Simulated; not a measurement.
# Sb: which structure is lowest, part 2 of 3

Aim: relax 2 candidate structures of Sb by the same steps and rank them by energy.

DFT PBE, scalar-relativistic, plane waves, PAW. Earlier steps stand in the parts before.

**6. Quick check of gap, pressure and forces (candidate B)**

input.yaml

```yaml
crystal:
  lattice:
    - [1.8396653327, 1.062131275, 8.8909871184]
    - [-1.8396653327, 1.062131275, 8.8909871184]
    - [0.0, -2.1242625501, 8.8909871184]
  atoms:
    - { symbol: Sb, position: [0.0, 0.0, 0.0] }
    - { symbol: Sb, position: [0.22222, 0.22222, 0.22222] }
    - { symbol: Sb, position: [0.77778, 0.77778, 0.77778] }
basis:
  ecutwfc: 420
kpoints:
  mp_grid: { grid: [6, 6, 6] }
hamiltonian:
  xc: pbe
scf:
  occupations: { method: gaussian, width: 0.1 }
  lower_state_search: "off"
output:
  forces: true
  stress: true
  eigenvalues: true
```

Log, cut to the lines that bear on the results:

```text
[...]
SCF converged after 7 iterations
Free energy (F): -19451.957366 eV
[...]
E sigma→0 (E₀):  -19451.948596 eV
Entropy (-TS):   -0.017540 eV (-5.847 meV/atom)
Fermi energy:    8.067891 eV
[...]
--- Forces (eV/Å), atoms counted from 1 ---
  atom   1  Sb     0.00000000     0.00000000     0.00000000
  atom   2  Sb    -0.00000000     0.00000000    -0.12106660
  atom   3  Sb     0.00000000    -0.00000000     0.12106660
[...]
--- Stress (GPa, compression-positive) ---
       -8.924015      -0.000000      -0.000000
       -0.000000      -8.924015      -0.000000
       -0.000000      -0.000000      -7.324216
  P = ⅓ Tr σ = -8.3907 GPa (-83.907 kbar)
--- Band table (eV; the first three rows and the last of 32) ---
[...]
```

Wall time 4 s (1 thread of an Arm CPU, shared host); peak memory 0.36 GiB.

Read-out: pressure -8.4 GPa, largest force 0.12 eV/Å, gap on this mesh none (metal). With stress or forces this large, a rough relaxation on a coarse mesh goes ahead of the careful one.

**7. A loose first relaxation (candidate B)**

input.yaml, as its differences from that of step 6:

```diff
@@ -22 +22,6 @@
   eigenvalues: true
+relax:
+  adjacent_minimum: "off"
+  f_tol: 0.04
+  max_steps: 70
+  cell: { stress_tol: 0.4 }
```

Log:

```text
Warning: RAYON_NUM_THREADS=1 ignored (pool sized by the plan → 1); use --threads N
basis.fft_grid_basis auto: the FFT boxes are laid along the combinations [[1, 0, -1], [0, 1, -1], [0, 0, 1]] of the cell's own vectors, 3.679, 3.679 and 9.141 Å long. The dense box has 25×25×64 points. Along the cell's own vectors, as sized, it would have 64×64×64, 6.55 times as many. Of the 12 symmetry operations that the crystal satisfies within crystal.symmetry.tolerance (time reversal apart; of a slab, those that keep its plane) the dense box along the cell's own vectors carries 12, and the one as laid loses 8 of those. basis.fft_grid_basis: typed keeps the cell's own vectors: state it where this run's energies or levels are differenced outside the engine with another run's, or held beside a run that keeps those vectors.
[... 8 set-up lines as earlier in the session ...]
Crystal: 3 atoms, lattice volume = 104.236 Å³
Basis set: ecut = 420 eV, 2051 PW (Γ), FFT grids on a1−a3, a2−a3, a3, exchange–correlation on 50×50×128 points (8 copies of the dense FFT grid, shifted against one another)
Bands: 27, of which v1, the nominal top of the filled ones, is band 23 counted from 1 (22 counted from 0)
Symmetry: 12 space group operations
Space group: R-3m (ITA 166), of the structure as read, at distance tolerance 4.7e-5 Å
k-points: 32 of 216
[... 6 set-up lines as earlier in the session ...]
SCF iter   1: F=—  HF=-19451.959022 eV  |F-HF|=—  |Δ(HF+E_count)|=         —  Δρ=1.31e-3  dr2=1.64e-3  ethr=1.77e-3  ⟨swp⟩=6.2  Hψ=3593  notcnv=0
preconditioner: auto → Kerker (q_TF=auto, 2.372 Å⁻¹)  [metal: Δε(μ)=0.015 eV  Ē_g=6.300 eV  σ=0.100 eV  W_gap=0.09  n_scr=30 (ndim 8)  ℏωp=14.1 eV  f_vac=0.000  D(μ)=3.50/eV (n_scr^D=30)]
SCF iter   2: F=—  HF=-19451.956897 eV  |F-HF|=—  |Δ(HF+E_count)|=   2.12e-3  Δρ=7.92e-4  dr2=5.91e-4  ethr=3.65e-6  ⟨swp⟩=2.0  Hψ=1825  notcnv=0
SCF iter   3: F=—  HF=-19451.957254 eV  |F-HF|=—  |Δ(HF+E_count)|=   3.56e-4  Δρ=4.06e-4  dr2=2.18e-4  ethr=1.31e-6  ⟨swp⟩=2.0  Hψ=1023  notcnv=0
SCF iter   4: F=—  HF=-19451.957367 eV  |F-HF|=—  |Δ(HF+E_count)|=   1.13e-4  Δρ=9.96e-5  dr2=2.97e-5  ethr=4.85e-7  ⟨swp⟩=2.0  Hψ=1058  notcnv=0
SCF iter   5: F=—  HF=-19451.957366 eV  |F-HF|=—  |Δ(HF+E_count)|=   1.14e-6  Δρ=2.59e-5  dr2=2.36e-6  ethr=6.59e-8  ⟨swp⟩=2.9  Hψ=1247  notcnv=0
SCF iter   6: F=—  HF=-19451.957366 eV  |F-HF|=—  |Δ(HF+E_count)|=   6.00e-8  Δρ=1.71e-5  dr2=2.43e-7  ethr=5.24e-9  ⟨swp⟩=2.9  Hψ=1565  notcnv=0
SCF iter   7: F=-19451.957366 eV  HF=-19451.957366 eV  |F-HF|=1.32e-8  |Δ(HF+E_count)|=   3.82e-8  Δρ=4.44e-6  dr2=2.49e-8  ethr=2.22e-10  ⟨swp⟩=7.0  Hψ=3278  notcnv=0
SCF 1 converged in 7 iterations: F = -19451.957366 eV  dr2 = 2.49e-8
relax step   1: F+E_penalty+E_count = -19451.95736593 eV  Δ(F+E_penalty+E_count) = +0.000e0 eV  max|allowed force component| = 1.211e-1 eV/Å  Δτ_max = 0.0000 Å  P = -8.391 GPa  Ω = 104.236 Å³  (7 SCF iters, dr2 threshold 1.00e-7 eV, accepted)
Crystal: 3 atoms, lattice volume = 90.699 Å³
Basis set: ecut = 420 eV, 1763 PW (Γ), FFT grids on a1−a3, a2−a3, a3, exchange–correlation on 50×50×128 points (8 copies of the dense FFT grid, shifted against one another)
[... 2 set-up lines as earlier in the session ...]
iter 1 solved again at ethr=4.04e-6 eV; its pass at ethr=3.10e-3 eV (dr2=1.82e-3 eV) is discarded
SCF iter   1: F=—  HF=-19452.565042 eV  |F-HF|=—  |Δ(HF+E_count)|=         —  Δρ=8.78e-4  dr2=1.79e-3  ethr=4.04e-6  ⟨swp⟩=2.2  Hψ=5731  notcnv=0
preconditioner: auto → Kerker (q_TF=auto, 2.428 Å⁻¹)  [metal: Δε(μ)=0.059 eV  Ē_g=6.913 eV  σ=0.100 eV  W_gap=0.31  n_scr=30 (ndim 8)  ℏωp=15.1 eV  f_vac=0.000  D(μ)=2.61/eV (n_scr^D=18)]
SCF iter   2: F=—  HF=-19452.565142 eV  |F-HF|=—  |Δ(HF+E_count)|=   1.00e-4  Δρ=5.70e-4  dr2=6.94e-4  ethr=3.97e-6  ⟨swp⟩=1.0  Hψ=864  notcnv=0
SCF iter   3: F=—  HF=-19452.565202 eV  |F-HF|=—  |Δ(HF+E_count)|=   6.02e-5  Δρ=1.25e-4  dr2=1.86e-5  ethr=1.54e-6  ⟨swp⟩=1.5  Hψ=893  notcnv=0
SCF iter   4: F=—  HF=-19452.565210 eV  |F-HF|=—  |Δ(HF+E_count)|=   7.55e-6  Δρ=3.35e-5  dr2=1.74e-6  ethr=4.12e-8  ⟨swp⟩=2.1  Hψ=1090  notcnv=0
SCF iter   5: F=-19452.565210 eV  HF=-19452.565210 eV  |F-HF|=3.05e-8  |Δ(HF+E_count)|=   5.68e-8  Δρ=8.91e-6  dr2=8.85e-8  ethr=6.67e-10  ⟨swp⟩=6.7  Hψ=3618  notcnv=0
SCF 2 converged in 5 iterations: F = -19452.565210 eV  dr2 = 8.85e-8
relax step   2: F+E_penalty+E_count = -19452.56520988 eV  Δ(F+E_penalty+E_count) = -6.078e-1 eV  max|allowed force component| = 1.027e-1 eV/Å  Δτ_max = 0.0195 Å  P = -4.998 GPa  Ω = 90.699 Å³  energy of the carried Pulay correction = +2.384e-3 eV  (5 SCF iters, dr2 threshold 3.00e-7 eV, accepted)
Crystal: 3 atoms, lattice volume = 80.595 Å³
Basis set: ecut = 420 eV, 1619 PW (Γ), FFT grids on a1−a3, a2−a3, a3, exchange–correlation on 50×50×128 points (8 copies of the dense FFT grid, shifted against one another)
iter 1 solved again at ethr=8.13e-6 eV; its pass at ethr=3.10e-3 eV (dr2=3.66e-3 eV) is discarded
SCF iter   1: F=—  HF=-19452.739875 eV  |F-HF|=—  |Δ(HF+E_count)|=         —  Δρ=1.50e-3  dr2=3.63e-3  ethr=8.13e-6  ⟨swp⟩=2.3  Hψ=5375  notcnv=0
preconditioner: auto → Kerker (q_TF=auto, 2.476 Å⁻¹)  [metal: Δε(μ)=0.053 eV  Ē_g=7.506 eV  σ=0.100 eV  W_gap=0.28  n_scr=24 (ndim 8)  ℏωp=16.0 eV  f_vac=0.000  D(μ)=1.22/eV (n_scr^D=4)]
SCF iter   2: F=—  HF=-19452.739701 eV  |F-HF|=—  |Δ(HF+E_count)|=   1.74e-4  Δρ=9.82e-4  dr2=1.52e-3  ethr=8.08e-6  ⟨swp⟩=1.0  Hψ=864  notcnv=0
SCF iter   3: F=—  HF=-19452.739531 eV  |F-HF|=—  |Δ(HF+E_count)|=   1.70e-4  Δρ=1.74e-4  dr2=3.53e-5  ethr=3.38e-6  ⟨swp⟩=2.0  Hψ=1019  notcnv=0
SCF iter   4: F=—  HF=-19452.739537 eV  |F-HF|=—  |Δ(HF+E_count)|=   6.23e-6  Δρ=5.77e-5  dr2=4.68e-6  ethr=7.85e-8  ⟨swp⟩=2.2  Hψ=1157  notcnv=0
SCF iter   5: F=-19452.739537 eV  HF=-19452.739537 eV  |F-HF|=3.70e-8  |Δ(HF+E_count)|=   1.26e-8  Δρ=1.22e-5  dr2=2.13e-7  ethr=6.67e-10  ⟨swp⟩=4.2  Hψ=4024  notcnv=0
SCF 3 converged in 5 iterations: F = -19452.739537 eV  dr2 = 2.13e-7
relax step   3: F+E_penalty+E_count = -19452.73953709 eV  Δ(F+E_penalty+E_count) = -1.743e-1 eV  max|allowed force component| = 4.258e-2 eV/Å  Δτ_max = 0.0310 Å  P = +1.061 GPa  Ω = 80.595 Å³  energy of the carried Pulay correction = +4.392e-3 eV  (5 SCF iters, dr2 threshold 3.00e-7 eV, accepted)
Crystal: 3 atoms, lattice volume = 82.204 Å³
Basis set: ecut = 420 eV, 1631 PW (Γ), FFT grids on a1−a3, a2−a3, a3, exchange–correlation on 50×50×128 points (8 copies of the dense FFT grid, shifted against one another)
iter 1 solved again at ethr=6.06e-7 eV; its pass at ethr=3.10e-3 eV (dr2=2.73e-4 eV) is discarded
SCF iter   1: F=—  HF=-19452.744249 eV  |F-HF|=—  |Δ(HF+E_count)|=         —  Δρ=4.47e-4  dr2=2.93e-4  ethr=6.06e-7  ⟨swp⟩=3.0  Hψ=5475  notcnv=0
preconditioner: auto → Kerker (q_TF=auto, 2.468 Å⁻¹)  [metal: Δε(μ)=0.099 eV  Ē_g=7.407 eV  σ=0.100 eV  W_gap=0.47  n_scr=24 (ndim 8)  ℏωp=15.9 eV  f_vac=0.000  D(μ)=1.51/eV (n_scr^D=4)]
SCF iter   2: F=—  HF=-19452.744216 eV  |F-HF|=—  |Δ(HF+E_count)|=   3.30e-5  Δρ=2.90e-4  dr2=1.25e-4  ethr=6.06e-7  ⟨swp⟩=1.0  Hψ=864  notcnv=0
SCF iter   3: F=—  HF=-19452.744188 eV  |F-HF|=—  |Δ(HF+E_count)|=   2.72e-5  Δρ=4.61e-5  dr2=2.93e-6  ethr=2.77e-7  ⟨swp⟩=2.0  Hψ=1049  notcnv=0
SCF iter   4: F=—  HF=-19452.744188 eV  |F-HF|=—  |Δ(HF+E_count)|=   2.74e-8  Δρ=1.79e-5  dr2=4.25e-7  ethr=6.67e-10  ⟨swp⟩=6.8  Hψ=4057  notcnv=0
SCF iter   5: F=-19452.744188 eV  HF=-19452.744188 eV  |F-HF|=7.16e-9  |Δ(HF+E_count)|=   1.26e-8  Δρ=3.79e-6  dr2=2.12e-8  ethr=6.67e-10  ⟨swp⟩=4.2  Hψ=2632  notcnv=0
SCF 4 converged in 5 iterations: F = -19452.744188 eV  dr2 = 2.12e-8
relax step   4: F+E_penalty+E_count = -19452.74418838 eV  Δ(F+E_penalty+E_count) = -4.651e-3 eV  max|allowed force component| = 1.106e-3 eV/Å  Δτ_max = 0.0096 Å  P = -0.278 GPa  Ω = 82.204 Å³  energy of the carried Pulay correction = +4.058e-3 eV  (5 SCF iters, dr2 threshold 3.00e-7 eV, accepted)
Crystal: 3 atoms, lattice volume = 81.898 Å³
iter 1 solved again at ethr=4.40e-8 eV; its pass at ethr=3.10e-3 eV (dr2=1.98e-5 eV) is discarded
SCF iter   1: F=—  HF=-19452.745101 eV  |F-HF|=—  |Δ(HF+E_count)|=         —  Δρ=1.38e-4  dr2=2.64e-5  ethr=4.40e-8  ⟨swp⟩=3.1  Hψ=5103  notcnv=0
preconditioner: auto → Kerker (q_TF=auto, 2.469 Å⁻¹)  [metal: Δε(μ)=0.087 eV  Ē_g=7.428 eV  σ=0.100 eV  W_gap=0.42  n_scr=24 (ndim 8)  ℏωp=15.9 eV  f_vac=0.000  D(μ)=1.43/eV (n_scr^D=4)]
SCF iter   2: F=—  HF=-19452.745096 eV  |F-HF|=—  |Δ(HF+E_count)|=   4.77e-6  Δρ=9.04e-5  dr2=1.22e-5  ethr=4.40e-8  ⟨swp⟩=1.1  Hψ=866  notcnv=0
SCF iter   3: F=-19452.745093 eV  HF=-19452.745093 eV  |F-HF|=6.00e-9  |Δ(HF+E_count)|=   3.45e-6  Δρ=1.26e-5  dr2=1.46e-7  ethr=6.67e-10  ⟨swp⟩=5.1  Hψ=4086  notcnv=0
SCF 5 converged in 3 iterations: F = -19452.745093 eV  dr2 = 1.46e-7
relax step   5: F+E_penalty+E_count = -19452.74509292 eV  Δ(F+E_penalty+E_count) = -9.045e-4 eV  max|allowed force component| = 4.481e-3 eV/Å  Δτ_max = 0.0003 Å  P = -0.032 GPa  Ω = 81.898 Å³  energy of the carried Pulay correction = +4.121e-3 eV  (3 SCF iters, dr2 threshold 3.00e-7 eV, accepted)
Basis set: ecut = 420 eV, 1631 PW (Γ), FFT grids on a1−a3, a2−a3, a3, exchange–correlation on 48×48×120 points (8 copies of the dense FFT grid, shifted against one another)
[... 1 set-up line as earlier in the session ...]
iter 1 solved again at ethr=3.89e-7 eV; its pass at ethr=3.10e-3 eV (dr2=1.75e-4 eV) is discarded
SCF iter   1: F=—  HF=-19452.741345 eV  |F-HF|=—  |Δ(HF+E_count)|=         —  Δρ=1.96e-4  dr2=3.50e-6  ethr=3.89e-7  ⟨swp⟩=3.0  Hψ=5746  notcnv=0
preconditioner: auto → Kerker (q_TF=auto, 2.469 Å⁻¹)  [metal: Δε(μ)=0.088 eV  Ē_g=7.428 eV  σ=0.100 eV  W_gap=0.42  n_scr=24 (ndim 8)  ℏωp=15.9 eV  f_vac=0.000  D(μ)=1.43/eV (n_scr^D=4)]
SCF iter   2: F=—  HF=-19452.741350 eV  |F-HF|=—  |Δ(HF+E_count)|=   4.85e-6  Δρ=1.06e-4  dr2=1.11e-6  ethr=7.77e-9  ⟨swp⟩=2.0  Hψ=1062  notcnv=0
SCF iter   3: F=—  HF=-19452.741354 eV  |F-HF|=—  |Δ(HF+E_count)|=   3.87e-6  Δρ=6.43e-6  dr2=3.03e-8  ethr=2.47e-9  ⟨swp⟩=3.0  Hψ=1601  notcnv=0
SCF iter   4: F=—  HF=-19452.741354 eV  |F-HF|=—  |Δ(HF+E_count)|=   1.11e-8  Δρ=2.68e-6  dr2=9.34e-9  ethr=6.73e-11  ⟨swp⟩=2.2  Hψ=990  notcnv=0
SCF iter   5: F=-19452.741354 eV  HF=-19452.741354 eV  |F-HF|=8.37e-11  |Δ(HF+E_count)|=   1.66e-9  Δρ=6.32e-7  dr2=3.68e-10  ethr=4.27e-12  ⟨swp⟩=3.4  Hψ=2914  notcnv=0
SCF 6 converged in 5 iterations: F = -19452.741354 eV  dr2 = 3.68e-10
relax step   6: F+E_penalty+E_count = -19452.74135389 eV  Δ(F+E_penalty+E_count) = +3.739e-3 eV  max|allowed force component| = 4.357e-3 eV/Å  Δτ_max = 0.0000 Å  P = -0.048 GPa  Ω = 81.898 Å³  stress off target by 5.29e-2 GPa  SCF on the basis re-selected at this cell (its energy is not comparable with the rows above)  (5 SCF iters)
basis re-selected at this cell: Δ(F+E_penalty+E_count) = +3.739e-3 eV, ΔP = -0.016 GPa vs the last step (what re-selecting the basis moved, of the pressure what is left beyond the Pulay correction that the steps carried, after the strain that the cell walked since its last selection, with what the two solves' SCF thresholds leave and, on support functions, any second-order correction that the steps lacked; it is no measure of the basis error at this ecutwfc). The dense FFT grid was sized anew with the basis: this SCF ran on 24×24×60 points, the steps before it on 25×25×64, so part of this shift can come from that change (see relax.cell in the input reference). This SCF's stress stands 5.29e-2 GPa from its target on what of the cell is left free (relax.cell.stress_tol is 4.00e-1 GPa) and its largest allowed force component is 4.36e-3 eV/Å (relax.f_tol is 4.00e-2 eV/Å): within both
SCF converged after 5 iterations
Free energy (F): -19452.741354 eV
Harris-Foulkes:  -19452.741354 eV  (|F-HF|=8.37e-11)
Internal energy: -19452.734215 eV  (E = F + TS)
E sigma→0 (E₀):  -19452.737784 eV
Entropy (-TS):   -0.007139 eV (-2.380 meV/atom)
Fermi energy:    11.463168 eV
--- Per-component energies (eV) ---
  E_band       = -442.643974
  E_kinetic    = 618.861847
  E_local      = -4337.816204  (includes V_loc(G=0)·N_el)
  E_nonlocal   = 1084.066625
  E_hartree    = 1979.358167
  E_xc         = -415.367319
  E_vxc        = -288.703362  (∫ρ·V_xc dr)
  E_paw        = -13722.970740  (= ΣΔE_a)
  E_vpaw       = -1477.768316  (= ΣTr[D̂ρ^β])
  E_aug_tail   = -0.000005  (compensation charges beyond the density's cutoff)
  E_ewald      = -4658.866586
  E_smearing   = -0.007139  (= −TS)
  E_closure    = 0.000000  (closes the sum)
  Σ components = -19452.741354   (vs F -19452.741354, Δ=0.00e0)
--- Forces (eV/Å), atoms counted from 1 ---
  atom   1  Sb    -0.00000000     0.00000000     0.00000000
  atom   2  Sb    -0.00000000     0.00000000    -0.00435711
  atom   3  Sb     0.00000000    -0.00000000     0.00435711
  max |Σ_I F_I| component: 2.31e-18 eV/Å
--- Stress (GPa, compression-positive) ---
       -0.045503      -0.000000       0.000000
       -0.000000      -0.045503       0.000000
        0.000000       0.000000      -0.052935
  P = ⅓ Tr σ = -0.0480 GPa (-0.480 kbar)
--- Band table (eV; the first three rows and the last of 32) ---
  k-point 0: bands = ["-17.9014", "-17.8996", "-17.8996", "-17.8990", "-17.8990", "-17.8963", "-17.8649", "-17.8649", "-17.8378", "-17.8378", "-17.7953", "-17.7870", "-17.7870", "-17.7464", "-17.7464", "-1.3808", "0.5483", "0.6903", "8.0949", "8.2711", "15.5413", "15.5413", "15.7624", "15.7624", "16.2904", "16.8121", "16.8121"]
  k-point 1: bands = ["-17.9099", "-17.9008", "-17.8916", "-17.8829", "-17.8823", "-17.8812", "-17.8685", "-17.8664", "-17.8464", "-17.8379", "-17.7942", "-17.7773", "-17.7688", "-17.7539", "-17.7480", "-0.8810", "0.8863", "1.3047", "8.1861", "9.0262", "12.1170", "12.8599", "14.2837", "14.2880", "14.6850", "15.9216", "16.5212"]
  k-point 2: bands = ["-17.9241", "-17.9081", "-17.8910", "-17.8819", "-17.8791", "-17.8521", "-17.8468", "-17.8429", "-17.8408", "-17.8356", "-17.8041", "-17.7683", "-17.7514", "-17.7475", "-17.7321", "0.5776", "2.0784", "2.7556", "7.6433", "8.4760", "9.4077", "10.2989", "11.1717", "12.9477", "13.2601", "14.1981", "15.4749"]
  k-point 31: bands = ["-17.9011", "-17.9003", "-17.9003", "-17.8987", "-17.8987", "-17.8966", "-17.8623", "-17.8623", "-17.8406", "-17.8406", "-17.7953", "-17.7865", "-17.7865", "-17.7463", "-17.7463", "-0.9816", "-0.7318", "2.0483", "5.6957", "12.5445", "12.7950", "15.3067", "15.3067", "16.3840", "16.3840", "16.4203", "16.4203"]
--- Relaxed structure (5 steps of the walk, 5 accepted, 1 SCFs on fresh bases) ---
  F+E_penalty+E_count = -19452.74135389 eV   max|allowed force component| = 4.357e-3 eV/Å   (the final SCF, on the basis selected at the relaxed cell)
  cell:  # Å, volume = 81.8984 Å³
    - [1.6728254980070751, 0.9658062515658181, 8.448577620596646]
    - [-1.6728254980070751, 0.9658062515658181, 8.448577620596646]
    - [-6.916051738181297e-33, -1.931612503179147, 8.448577620591216]
  atoms:
    - { symbol: Sb, position: [-2.3711325447472012e-20, -2.3711325447472713e-20, -2.3711325440972615e-20] }
    - { symbol: Sb, position: [0.22067633432727865, 0.22067633432727865, 0.22067633432727865] }
    - { symbol: Sb, position: [0.7793236656727213, 0.7793236656727213, 0.7793236656727215] }
```

It took 25 s on 1 thread of an Arm CPU, shared host; peak memory 0.38 GiB.

Step by step:

| step | E - E(step 1) (eV/cell) | largest force component (eV/Å) | pressure (GPa) | volume (Å³) |
| --- | --- | --- | --- | --- |
| 1 | 0.0000 | 0.1211 | -8.39 | 104.24 |
| 2 | -0.6078 | 0.1027 | -5.00 | 90.70 |
| 3 | -0.7822 | 0.0426 | 1.06 | 80.60 |
| 4 | -0.7868 | 0.0011 | -0.28 | 82.20 |
| 5 | -0.7877 | 0.0045 | -0.03 | 81.90 |
| 6 | -0.7840 | 0.0044 | -0.05 | 81.90 |

Step 1 is the start. Step 6 repeats the geometry before it on a plane-wave basis chosen anew for that cell, so its energy need not be comparable with the rows above.

Lengths and angles in the start's conventional setting:

|  | before | after | change |
| --- | --- | --- | --- |
| a (Å) | 3.679 | 3.346 | -9.1 % |
| b (Å) | 3.679 | 3.346 | -9.1 % |
| c (Å) | 26.673 | 25.346 | -5.0 % |
| volume (Å³/atom) | 34.75 | 27.30 | -21.4 % |
| shortest distance (Å) | 3.646 | 3.346 | -8.2 % |
| space group (0.01 Å) | R-3m | R-3m | same |

Forces and stress were held to the start's 12 operations: a distortion of lower symmetry was not tested.

[end of part 2 of 3]
